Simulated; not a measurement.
# AlInSiH5SN: geometry optimisation

The task: find the minimum of AlInSiH5SN nearest to the start.

The runs use an electronic-structure code; RHF/def2-SVP.

## Step 1: Starting geometry

10 atoms, charge 0, spin multiplicity 1.

Atoms are counted from 1 here; the program's logs count them from 0.

Bond lengths: N1–Al2 1.816 Å, N1–Si5 1.756 Å, N1–H6 1.027 Å, Al2–S3 2.192 Å, Al2–H7 1.591 Å, S3–In4 2.477 Å, In4–Si5 2.586 Å, In4–H8 1.733 Å, Si5–H9 1.512 Å, Si5–H10 1.512 Å. Angles: Al2–N1–Si5 125.7°, Al2–N1–H6 117.8°, Si5–N1–H6 116.6°, N1–Al2–S3 118.9°, N1–Al2–H7 118.2°, S3–Al2–H7 122.9°, Al2–S3–In4 94.1°, S3–In4–Si5 101.8°, S3–In4–H8 112.9°, Si5–In4–H8 145.4°, N1–Si5–In4 99.7°, N1–Si5–H9 113.3°, N1–Si5–H10 113.3°, In4–Si5–H9 112.3°, In4–Si5–H10 112.2°, H9–Si5–H10 106.2°.

Coordinates:

```xyz
10
AlH5InNSSi
N     0.6344    1.0665    0.3433
Al    1.6258   -0.3488    0.9014
S     0.8921   -2.3763    0.5049
In   -1.1666   -1.5984   -0.6314
Si   -0.8993    0.9708   -0.5056
H     0.9939    2.0091    0.5374
H     2.9945   -0.0574    1.6587
H    -2.1710   -2.9034   -1.1726
H    -2.0380    1.6291    0.2397
H    -0.8658    1.6088   -1.8758
```

## Step 2: Relaxation

File input.yaml:

```yaml
crystal:
  periodic: [false, false, false]
  atoms:
    - { symbol: "N", position_ang: [0.634422, 1.066535, 0.343348] }
    - { symbol: Al, position_ang: [1.625762, -0.348838, 0.901412] }
    - { symbol: S, position_ang: [0.892087, -2.376298, 0.504907] }
    - { symbol: In, position_ang: [-1.166624, -1.598407, -0.631415] }
    - { symbol: Si, position_ang: [-0.899337, 0.970822, -0.505618] }
    - { symbol: H, position_ang: [0.993923, 2.009135, 0.537412] }
    - { symbol: H, position_ang: [2.994477, -0.057409, 1.658684] }
    - { symbol: H, position_ang: [-2.171, -2.903441, -1.172595] }
    - { symbol: H, position_ang: [-2.037953, 1.629121, 0.239681] }
    - { symbol: H, position_ang: [-0.865757, 1.608772, -1.875816] }
basis:
  gaussian: { orbitals: def2-SVP }
hamiltonian:
  xc: hf
output:
  forces: true
relax:
  f_tol: 0.003
  max_steps: 120
```

Launch:

```console
> dft run input.yaml --threads 1 --pin off --max-ram 2560MiB --backend cpu --events-out ev --progress --plain --runs-dir out
```

What it wrote:

```text
Warning: RAYON_NUM_THREADS=1 ignored (pool sized by the plan → 1); use --threads N
The last accepted step is kept in <dir> (removed where the run ends without a failure and the disk answers)
Engine: dft, x86_64-unknown-linux-gnu
Functional definition: HF
  exchange = exact_x
  correlation = 0
1314 factors; integrals over basis functions are off by at most 3.6e-4 eV
mean field evaluation 1: about -31962.8794 eV, gradient 3.6e1 eV
mean field evaluation 2: about -31962.9370 eV, gradient 3.6e1 eV
mean field evaluation 4: about -31966.5609 eV, gradient 3.4e0 eV
mean field evaluation 8: about -31966.6192 eV, gradient 1.9e-1 eV
mean field -31966.61949601 eV, -1174.7515987255 hartree, gradient 7.4e-5 eV, S^2 0.000000; 0 other end points of the search recorded, 0 dependent functions left out
the calculation of the forces begins
reference -31966.61949601 eV, -1174.7515987255 hartree; 38, 38 occupied and 81, 81 virtual orbitals, 1314 factors
relax step   1: F+E_penalty+E_count = -31966.61949601 eV  Δ(F+E_penalty+E_count) = +0.000e0 eV  max|allowed force component| = 8.860e-1 eV/Å  Δτ_max = 0.0000 Å  (38 SCF iters, accepted)
these checks for a lower state are left out or cut short: starts, cluster_reference, orbital_swaps, neighbouring_geometries, increment
1314 factors; integrals over basis functions are off by at most 3.3e-4 eV
mean field evaluation 16: about -31966.6419 eV, gradient 3.8e-1 eV
mean field -31966.64245940 eV, -1174.7524426146 hartree, gradient 3.7e-5 eV, S^2 0.000000; 0 other end points of the search recorded, 0 dependent functions left out
the calculation of the forces begins
reference -31966.64245940 eV, -1174.7524426146 hartree; 38, 38 occupied and 81, 81 virtual orbitals, 1314 factors
relax step   2: F+E_penalty+E_count = -31966.64245940 eV  Δ(F+E_penalty+E_count) = -2.296e-2 eV  max|allowed force component| = 4.220e-1 eV/Å  Δτ_max = 0.1115 Å  (33 SCF iters, accepted)
these checks for a lower state are left out or cut short: starts, cluster_reference, orbital_swaps, neighbouring_geometries, increment
1314 factors; integrals over basis functions are off by at most 3.3e-4 eV
mean field -31966.66760067 eV, -1174.7533665391 hartree, gradient 3.5e-5 eV, S^2 0.000000; 0 other end points of the search recorded, 0 dependent functions left out
the calculation of the forces begins
reference -31966.66760067 eV, -1174.7533665391 hartree; 38, 38 occupied and 81, 81 virtual orbitals, 1314 factors
relax step   3: F+E_penalty+E_count = -31966.66760067 eV  Δ(F+E_penalty+E_count) = -2.514e-2 eV  max|allowed force component| = 1.581e-1 eV/Å  Δτ_max = 0.0730 Å  (33 SCF iters, accepted)
these checks for a lower state are left out or cut short: starts, cluster_reference, orbital_swaps, neighbouring_geometries, increment
1314 factors; integrals over basis functions are off by at most 3.3e-4 eV
mean field evaluation 32: about -31966.6586 eV, gradient 2.9e-3 eV
mean field -31966.65862653 eV, -1174.7530367455 hartree, gradient 3.6e-5 eV, S^2 0.000000; 0 other end points of the search recorded, 0 dependent functions left out
the calculation of the forces begins
reference -31966.65862653 eV, -1174.7530367455 hartree; 38, 38 occupied and 81, 81 virtual orbitals, 1314 factors
relax step   4: F+E_penalty+E_count = -31966.65862653 eV  Δ(F+E_penalty+E_count) = +8.974e-3 eV  max|allowed force component| = 4.766e-1 eV/Å  Δτ_max = 0.0369 Å  (35 SCF iters, rejected (line search))
these checks for a lower state are left out or cut short: starts, cluster_reference, orbital_swaps, neighbouring_geometries, increment
1314 factors; integrals over basis functions are off by at most 3.3e-4 eV
mean field -31966.66919033 eV, -1174.7534249580 hartree, gradient 3.1e-5 eV, S^2 0.000000; 0 other end points of the search recorded, 0 dependent functions left out
the calculation of the forces begins
reference -31966.66919033 eV, -1174.7534249580 hartree; 38, 38 occupied and 81, 81 virtual orbitals, 1314 factors
relax step   5: F+E_penalty+E_count = -31966.66919033 eV  Δ(F+E_penalty+E_count) = -1.590e-3 eV  max|allowed force component| = 5.149e-2 eV/Å  Δτ_max = 0.0166 Å  (28 SCF iters, accepted)
these checks for a lower state are left out or cut short: starts, cluster_reference, orbital_swaps, neighbouring_geometries, increment
1314 factors; integrals over basis functions are off by at most 3.3e-4 eV
mean field -31966.66939425 eV, -1174.7534324519 hartree, gradient 1.1e-5 eV, S^2 0.000000; 0 other end points of the search recorded, 0 dependent functions left out
the calculation of the forces begins
reference -31966.66939425 eV, -1174.7534324519 hartree; 38, 38 occupied and 81, 81 virtual orbitals, 1314 factors
relax step   6: F+E_penalty+E_count = -31966.66939425 eV  Δ(F+E_penalty+E_count) = -2.039e-4 eV  max|allowed force component| = 1.533e-2 eV/Å  Δτ_max = 0.0065 Å  (27 SCF iters, accepted)
these checks for a lower state are left out or cut short: starts, cluster_reference, orbital_swaps, neighbouring_geometries, increment
1314 factors; integrals over basis functions are off by at most 3.3e-4 eV
mean field -31966.66941173 eV, -1174.7534330943 hartree, gradient 8.3e-5 eV, S^2 0.000000; 0 other end points of the search recorded, 0 dependent functions left out
the calculation of the forces begins
reference -31966.66941173 eV, -1174.7534330943 hartree; 38, 38 occupied and 81, 81 virtual orbitals, 1314 factors
relax step   7: F+E_penalty+E_count = -31966.66941173 eV  Δ(F+E_penalty+E_count) = -1.748e-5 eV  max|allowed force component| = 2.946e-3 eV/Å  Δτ_max = 0.0014 Å  (23 SCF iters, accepted)
1314 factors; integrals over basis functions are off by at most 3.3e-4 eV
mean field evaluation 64: about -31966.6694 eV, gradient 1.6e-5 eV
mean field -31966.66941173 eV, -1174.7534330943 hartree, gradient 8.3e-5 eV, S^2 0.000000; 1 other end points of the search recorded, 0 dependent functions left out
the calculation of the forces begins
reference -31966.66941173 eV, -1174.7534330943 hartree; 38, 38 occupied and 81, 81 virtual orbitals, 1314 factors
Total energy: -31966.66941173 eV, -1174.7534330943 hartree
Atom 0 at     0.623860     1.043682     0.336784 Å, force    -0.000339    -0.000050    -0.000345 eV/Å
Atom 1 at     1.635945    -0.329151     0.907316 Å, force     0.000829    -0.002946     0.000402 eV/Å
Atom 2 at     0.898930    -2.341945     0.515148 Å, force    -0.002521     0.002000    -0.001207 eV/Å
Atom 3 at    -1.167616    -1.632524    -0.632607 Å, force     0.001068     0.000555     0.000865 eV/Å
Atom 4 at    -0.896761     0.966194    -0.503774 Å, force    -0.000501    -0.000349    -0.000204 eV/Å
Atom 5 at     0.968866     1.971838     0.520254 Å, force     0.000268    -0.000509     0.000242 eV/Å
Atom 6 at     2.987328    -0.033113     1.652710 Å, force     0.000443     0.001718     0.000146 eV/Å
Atom 7 at    -2.200333    -2.895656    -1.192928 Å, force     0.000589    -0.000128     0.000123 eV/Å
Atom 8 at    -1.999769     1.633881     0.237425 Å, force     0.000103    -0.000306    -0.000036 eV/Å
Atom 9 at    -0.850451     1.616787    -1.840329 Å, force     0.000060     0.000015     0.000013 eV/Å
Dipole moment:    -0.304987     0.452781    -0.172181 e Å
```

Wall time 25 s (1 thread of Intel Xeon 6975P-C (Granite Rapids), shared host); peak memory 0.31 GiB.

Energy and force along the way: (the energy doesn't fall at every step)

```csv
step,energy from step 1 (eV),largest force component (eV/Å)
1,0.0000,0.8860
2,-0.0230,0.4220
3,-0.0481,0.1581
4,-0.0391,0.4766
5,-0.0497,0.0515
6,-0.0499,0.0153
7,-0.0499,0.0029
```

Bond lengths before and after, largest changes first:

| bond | before (Å) | after (Å) | change (Å) |
| --- | --- | --- | --- |
| In4–Si5 | 2.586 | 2.616 | +0.030 |
| Si5–H10 | 1.512 | 1.487 | -0.025 |
| Si5–H9 | 1.512 | 1.487 | -0.024 |
| N1–H6 | 1.027 | 1.007 | -0.020 |
| Al2–H7 | 1.591 | 1.571 | -0.020 |
| N1–Al2 | 1.816 | 1.798 | -0.017 |
| N1–Si5 | 1.756 | 1.739 | -0.016 |
| Al2–S3 | 2.192 | 2.179 | -0.013 |

## Step 3: Summary of results

| quantity | value |
| --- | --- |
| energy gained | 0.0499 eV |
| root mean square move | 0.033 Å |
| dipole moment | 2.75 D |

What this shows: Bond lengths: N1–Al2 1.798 Å, N1–Si5 1.739 Å, N1–H6 1.007 Å, Al2–S3 2.179 Å, Al2–H7 1.571 Å, S3–In4 2.468 Å, In4–Si5 2.616 Å, In4–H8 1.725 Å, Si5–H9 1.487 Å, Si5–H10 1.487 Å. Angles: Al2–N1–Si5 127.7°, Al2–N1–H6 116.9°, Si5–N1–H6 115.4°, N1–Al2–S3 117.2°, N1–Al2–H7 119.4°, S3–Al2–H7 123.4°, Al2–S3–In4 95.8°, S3–In4–Si5 100.1°, S3–In4–H8 116.2°, Si5–In4–H8 143.6°, N1–Si5–In4 99.1°, N1–Si5–H9 112.8°, N1–Si5–H10 112.8°, In4–Si5–H9 113.2°, In4–Si5–H10 113.2°, H9–Si5–H10 105.9°. No frequencies were computed here.
